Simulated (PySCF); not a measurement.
# One shape, several levels: C2H8GeO (SMILES C[O][GeH2][CH3])

Aim: a comparison of 6 runs (BLYP/6-31G*, CAM-B3LYP/6-31G*, M06-2X/6-31G*, M06-L/6-31G*, TPSS/6-31G*, revPBE/6-31G*) of C2H8GeO. Input form: a Python script.

Program for the calculation: PySCF 2.14.0.

2 further runs of the same task are left out: 2 set aside as unsound or not needed.

## (1) The system as given

C2H8GeO has 12 atoms, charge 0, and is taken as a singlet. As SMILES, `C[O][GeH2][CH3]`. The shape is that of a PBE0-D4/def2-TZVP optimisation. This is one conformer, not always the lowest.

Bond lengths: C1–O2 1.404 Å, O2–Ge3 1.784 Å, Ge3–C4 1.936 Å, C1–H5 1.093 Å, C1–H6 1.099 Å, C1–H7 1.099 Å, Ge3–H8 1.546 Å, Ge3–H9 1.546 Å, C4–H10 1.090 Å, C4–H11 1.091 Å, C4–H12 1.090 Å. Some angles: C1–O2–Ge3 118.3°, O2–Ge3–C4 105.0°, O2–C1–H5 108.3°, O2–C1–H6 112.2°, O2–C1–H7 112.2°, O2–Ge3–H8 108.1°, O2–Ge3–H9 108.1°, C4–Ge3–H8 113.1°, C4–Ge3–H9 113.1°, Ge3–C4–H10 109.7°.

## (2) The energy at BLYP/6-31G(d) (spherical functions) (run 1)

mol.xyz

```xyz
12

C      0.239200     2.136200     0.178200
O      0.656700     0.796200     0.156500
Ge    -0.572500    -0.468800    -0.110800
C      0.410800    -2.136700    -0.079600
H      1.116000     2.765800     0.350300
H     -0.483100     2.333700     0.982500
H     -0.218100     2.444400    -0.772400
H     -1.624500    -0.363200     1.017100
H     -1.257600    -0.193200    -1.468900
H      0.906200    -2.254200     0.884500
H     -0.261600    -2.981400    -0.237000
H      1.165400    -2.134000    -0.866500
```

job.py

```python
from pyscf import gto, dft

mol = gto.M(
    atom='mol.xyz',
    basis='6-31g*',
    verbose=3,
    max_memory=1860,
    spin=0,
)

calc0 = dft.RKS(mol, xc='blyp')
calc0.conv_tol = 1e-10
calc0.grids.level = 5
calc0.kernel()
if not calc0.converged:
    calc0 = calc0.newton().run(calc0.mo_coeff, calc0.mo_occ)

e_tot = calc0.e_tot
print(f'total energy: {e_tot:.8f} hartree')
```

The run is started by

```sh
OMP_NUM_THREADS=1 python job.py
```

The program printed:

```text
converged SCF energy = -2232.93909058541
total energy: -2232.93909059 hartree
```

It took 33 s on 1 thread of Arm Neoverse V1, shared host; peak memory 0.47 GiB.

## (3) A single-point energy at CAM-B3LYP/6-31G(d) (spherical functions) (run 2)

geometry.xyz

```xyz
12

C      0.239200     2.136200     0.178200
O      0.656700     0.796200     0.156500
Ge    -0.572500    -0.468800    -0.110800
C      0.410800    -2.136700    -0.079600
H      1.116000     2.765800     0.350300
H     -0.483100     2.333700     0.982500
H     -0.218100     2.444400    -0.772400
H     -1.624500    -0.363200     1.017100
H     -1.257600    -0.193200    -1.468900
H      0.906200    -2.254200     0.884500
H     -0.261600    -2.981400    -0.237000
H      1.165400    -2.134000    -0.866500
```

input.py

```python
from pyscf import gto, dft

mol = gto.Mole()
mol.atom = 'geometry.xyz'
mol.spin = 0
mol.max_memory = 1860
mol.basis = '6-31g*'
mol.verbose = 3
mol.build()

mf = dft.RKS(mol, xc='cam-b3lyp')
mf.conv_tol = 1e-10
mf.grids.level = 5
mf.kernel()
if not mf.converged:
    mf = mf.newton().run(mf.mo_coeff, mf.mo_occ)

e_tot = mf.e_tot
print(f'total energy: {e_tot:.8f} hartree')
```

The run is started by

```sh
OMP_NUM_THREADS=1 python input.py
```

The program printed:

```text
converged SCF energy = -2233.00698133407
total energy: -2233.00698133 hartree
```

It took 50 s on 1 thread of Arm Neoverse V1, shared host; peak memory 0.47 GiB.

Runs 3 to 5 aren't shown in full; the table further down has their settings and results.

## (4) A single-point energy at revPBE/6-31G(d) (spherical functions) (run 6)

input.py

```python
from pyscf import gto, dft

system = gto.Mole()
system.atom = '''
C        0.239200       2.136200       0.178200
O        0.656700       0.796200       0.156500
Ge      -0.572500      -0.468800      -0.110800
C        0.410800      -2.136700      -0.079600
H        1.116000       2.765800       0.350300
H       -0.483100       2.333700       0.982500
H       -0.218100       2.444400      -0.772400
H       -1.624500      -0.363200       1.017100
H       -1.257600      -0.193200      -1.468900
H        0.906200      -2.254200       0.884500
H       -0.261600      -2.981400      -0.237000
H        1.165400      -2.134000      -0.866500
'''
system.max_memory = 1860
system.verbose = 3
system.basis = '6-31g*'
system.build()

myscf = dft.RKS(system, xc='revpbe')
myscf.conv_tol = 1e-10
myscf.grids.level = 5
myscf.kernel()
if not myscf.converged:
    myscf = myscf.newton().run(myscf.mo_coeff, myscf.mo_occ)

etot = myscf.e_tot
print('E(%s) = %.9f' % ('REVPBE', etot))
```

The run is started by

```sh
OMP_NUM_THREADS=1 python input.py
```

The program printed:

```text
converged SCF energy = -2232.74866588039
E(REVPBE) = -2232.748665880
```

It took 33 s on 1 thread of Arm Neoverse V1, shared host; peak memory 0.47 GiB.

## (5) The series

```
run                                   level   energy (Eh)  dipole moment (D)  HOMO energy (eV)  LUMO energy (eV)  wall time
  1       BLYP/6-31G* (spherical functions)  -2232.939091               0.87             -5.53              0.25       33 s
  2  CAM-B3LYP/6-31G* (spherical functions)  -2233.006981               1.02             -8.69              1.94       50 s
  3     M06-2X/6-31G* (spherical functions)  -2232.882341               1.01             -8.92              1.60       55 s
  4      M06-L/6-31G* (spherical functions)  -2232.880296               1.00             -6.01              0.69       63 s
  5       TPSS/6-31G* (spherical functions)  -2232.965558               0.85             -5.84              0.30       65 s
  6     revPBE/6-31G* (spherical functions)  -2232.748666               0.87             -5.63              0.24       33 s
```

## (6) Results

```
            quantity           value
 run 6: total energy  -2232.74867 Eh
run 6: dipole moment          0.87 D
  run 6: HOMO energy        -5.63 eV
  run 6: LUMO energy         0.24 eV
run 6: HOMO–LUMO gap         5.86 eV
```

The dipole moment (its size) runs from 0.85 D (TPSS/6-31G*) to 1.02 D (CAM-B3LYP/6-31G*). The HOMO–LUMO gap runs from 5.78 eV (BLYP/6-31G*) to 10.63 eV (CAM-B3LYP/6-31G*). Totals of different functionals can't be ranked against each other. All runs together took 5 min, the longest 65 s.
